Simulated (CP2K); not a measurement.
# SnHClOF (SMILES [OH][Sn]([F])[Cl]) at AM1

What is the energy difference between two shapes of SnHClOF at AM1? 

Program for the calculation: CP2K 2026.2.

2 further runs of the same task are left out: 2 set aside as unsound or not needed.

## 1. The system as given

SnHClOF has 5 atoms, charge 0, and is taken as a doublet. As SMILES, `[OH][Sn]([F])[Cl]`. Geometry: a GFN2-xTB relaxation, a rough one for these elements and not checked as a minimum. This is one conformer, not always the lowest.

Bond lengths: O1–Sn2 2.088 Å, Sn2–F3 2.131 Å, Sn2–Cl4 2.418 Å, O1–H5 0.958 Å. Angles: O1–Sn2–F3 100.6°, O1–Sn2–Cl4 107.7°, F3–Sn2–Cl4 110.5°, Sn2–O1–H5 118.6°.

## 2. A single-point energy at AM1

Input file molecule.xyz:

```xyz
5

O     -0.604840     0.590610    -1.209320
Sn     0.317930    -0.801400     0.043260
F      1.741320     0.440310     1.029840
Cl    -1.344030    -1.596470     1.610070
H     -0.110380     1.366940    -1.473840
```

Input file molecule.inp:

```
&FORCE_EVAL
  METHOD QS
  &DFT
    CHARGE 0
    MULTIPLICITY 2
    UKS T
    &QS
      METHOD AM1
      EPS_DEFAULT 1.0E-10
      &SE
        &COULOMB
          CUTOFF [angstrom] 50
          RC_RANGE [angstrom] 0
        &END
        &EXCHANGE
          CUTOFF [angstrom] 50
          RC_RANGE [angstrom] 0
        &END
      &END
    &END
    &POISSON
      PERIODIC NONE
      POISSON_SOLVER ANALYTIC
    &END
    &SCF
      SCF_GUESS ATOMIC
      EPS_SCF 1.0E-07
      MAX_SCF 100
      ADDED_MOS 4
      &DIAGONALIZATION
        ALGORITHM STANDARD
      &END
      &MIXING
        METHOD DIRECT_P_MIXING
        ALPHA 0.4
      &END
    &END
    &PRINT
      &MOMENTS
        PERIODIC F
        REFERENCE COM
        MAX_MOMENT 1
      &END
      &MO ON
        ENERGIES T
        OCCUPATION_NUMBERS T
        NDIGITS 6
        &EACH
          QS_SCF 0
        &END
        ADD_LAST NUMERIC
      &END
      &HIRSHFELD OFF
      &END
    &END
  &END
  &SUBSYS
    &CELL
      ABC [angstrom] 11.1 11 11.1
      PERIODIC NONE
    &END
    &TOPOLOGY
      COORD_FILE_NAME molecule.xyz
      COORD_FILE_FORMAT XYZ
      &CENTER_COORDINATES
      &END
    &END
  &END
&END
&GLOBAL
  PROJECT molecule
  RUN_TYPE ENERGY
  PRINT_LEVEL MEDIUM
&END
```

The run is started by

```console
$ OMP_NUM_THREADS=1 cp2k.psmp molecule.inp > molecule.out
```

Output:

```text
CP2K| version string:                                       CP2K version 2026.2
[...]
 GLOBAL| Method name                                                        CP2K
[...]
 GLOBAL| Run type                                                         ENERGY
[...]
                             - Atoms:                                          5
[...]
                             - Spherical basis functions:                     17
[...]
 Number of electrons:                                                         13
[...]
     1 P_Mix/Diag. 0.40E+00    0.0     0.47723015       -43.7509365087 -4.38E+01
[...]
    34 DIIS/Diag.  0.92E-07    0.0     0.00000010       -46.9245818245 -1.63E-13
  *** SCF run converged in    34 steps ***
  Core-core repulsion energy [eV]:                           1130.55570219573519
  Core Hamiltonian energy [eV]:                             -2164.68624593583490
  Two-electron integral energy [eV]:                         -485.50452918690422
  Electronic energy [eV]:                                   -2407.43851052928721
  Total energy [eV]:                                        -1276.88280833355202
  Atomic reference energy [eV]:                              1272.72295508434217
  Heat of formation [kcal/mol]:                               -95.92850242747953
[...]
 SE_DIPOLE| Moment [Debye]         -2.09610854       1.75230163       2.79987479
 SE_DIPOLE| Derivative [a.u.]       0.00000000       0.00000000       0.00000000
 ENERGY| Total FORCE_EVAL ( QS ) energy [hartree]            -46.924581824452140
[...]
```

Run time: 0.32 s. Hardware: 1 thread of Arm Neoverse V1, shared host.

## 3. The distorted shape at the same level

Input file molecule.xyz:

```xyz
5

O     -0.604667     0.593994    -1.160573
Sn     0.337091    -0.804888     0.019890
F      1.757241     0.438442     1.026064
Cl    -1.349259    -1.621178     1.603162
H     -0.104437     1.360612    -1.478689
```

Input file molecule.inp:

```
&global
   project molecule
   run_type ENERGY
   print_level MEDIUM
&end global
&force_eval
   method QS
   &dft
      multiplicity 2
      unrestricted_kohn_sham T
      &qs
         method AM1
         eps_default 1.0E-10
         &se
            &coulomb
               cutoff [angstrom] 50
               rc_range [angstrom] 0
            &end coulomb
            &exchange
               cutoff [angstrom] 50
               rc_range [angstrom] 0
            &end exchange
         &end se
      &end qs
      &poisson
         periodic NONE
         poisson_solver ANALYTIC
      &end poisson
      # SCF settings
      &scf
         scf_guess ATOMIC
         eps_scf 1.0E-07
         max_scf 100
         added_mos 4
         &diagonalization
            algorithm STANDARD
         &end diagonalization
         &mixing
            method DIRECT_P_MIXING
            alpha 0.4
         &end mixing
      &end scf
      &print
         &moments
            periodic F
            reference COM
            max_moment 1
         &end moments
         &mo ON
            energies T
            occupation_numbers T
            ndigits 6
            &each
               qs_scf 0
            &end each
            add_last NUMERIC
         &end mo
         &hirshfeld OFF
         &end hirshfeld
      &end print
   &end dft
   # atoms, cell and kinds
   &subsys
      # box in angstrom
      &cell
         abc 11.1 11 11.1
         periodic NONE
      &end cell
      &topology
         coord_file_name molecule.xyz
         coord_file_format XYZ
         &center_coordinates
         &end center_coordinates
      &end topology
   &end subsys
&end force_eval
```

The run is started by

```console
$ OMP_NUM_THREADS=1 cp2k.psmp -i molecule.inp -o molecule.out
```

Output:

```text
CP2K| version string:                                       CP2K version 2026.2
[...]
 GLOBAL| Method name                                                        CP2K
[...]
 GLOBAL| Run type                                                         ENERGY
[...]
                             - Atoms:                                          5
[...]
                             - Spherical basis functions:                     17
[...]
 Number of electrons:                                                         13
[...]
     1 P_Mix/Diag. 0.40E+00    0.0     0.47610857       -43.7576127058 -4.38E+01
[...]
    36 DIIS/Diag.  0.75E-07    0.0     0.00000009       -46.9215435146 -1.28E-13
  *** SCF run converged in    36 steps ***
  Core-core repulsion energy [eV]:                           1130.25938302231748
  Core Hamiltonian energy [eV]:                             -2164.88248313448321
  Two-electron integral energy [eV]:                         -484.35406321037016
  Electronic energy [eV]:                                   -2407.05951473966843
  Total energy [eV]:                                        -1276.80013171735095
  Atomic reference energy [eV]:                              1272.72295508434217
  Heat of formation [kcal/mol]:                               -94.02193421393753
[...]
 SE_DIPOLE| Moment [Debye]         -2.21800350       1.68941008       3.15774512
 SE_DIPOLE| Derivative [a.u.]       0.00000000       0.00000000       0.00000000
 ENERGY| Total FORCE_EVAL ( QS ) energy [hartree]            -46.921543514580179
[...]
```

Run time: 0.32 s. Hardware: 1 thread of Arm Neoverse V1, shared host.

## 4. Outcome

At AM1:

| quantity | value |
| --- | --- |
| first shape: total energy | -46.92458 Eh |
| first shape: dipole moment | 3.91 D |
| first shape: HOMO energy (highest over α and β) | -10.76 eV |
| first shape: LUMO energy (lowest over α and β) | -3.30 eV |
| first shape: heat of formation | -95.9 kcal/mol |
| distorted shape: total energy | -46.92154 Eh |
| distorted shape: dipole moment | 4.21 D |
| distorted shape: HOMO energy (highest over α and β) | -10.77 eV |
| distorted shape: LUMO energy (lowest over α and β) | -3.33 eV |
| distorted shape: heat of formation | -94.0 kcal/mol |
| energy change with the atoms displaced | 0.083 eV |

In words: With the atoms displaced the energy rises by 0.08 eV (8.0 kJ/mol). The first shape isn't relaxed at this level, so the change isn't measured from a minimum.
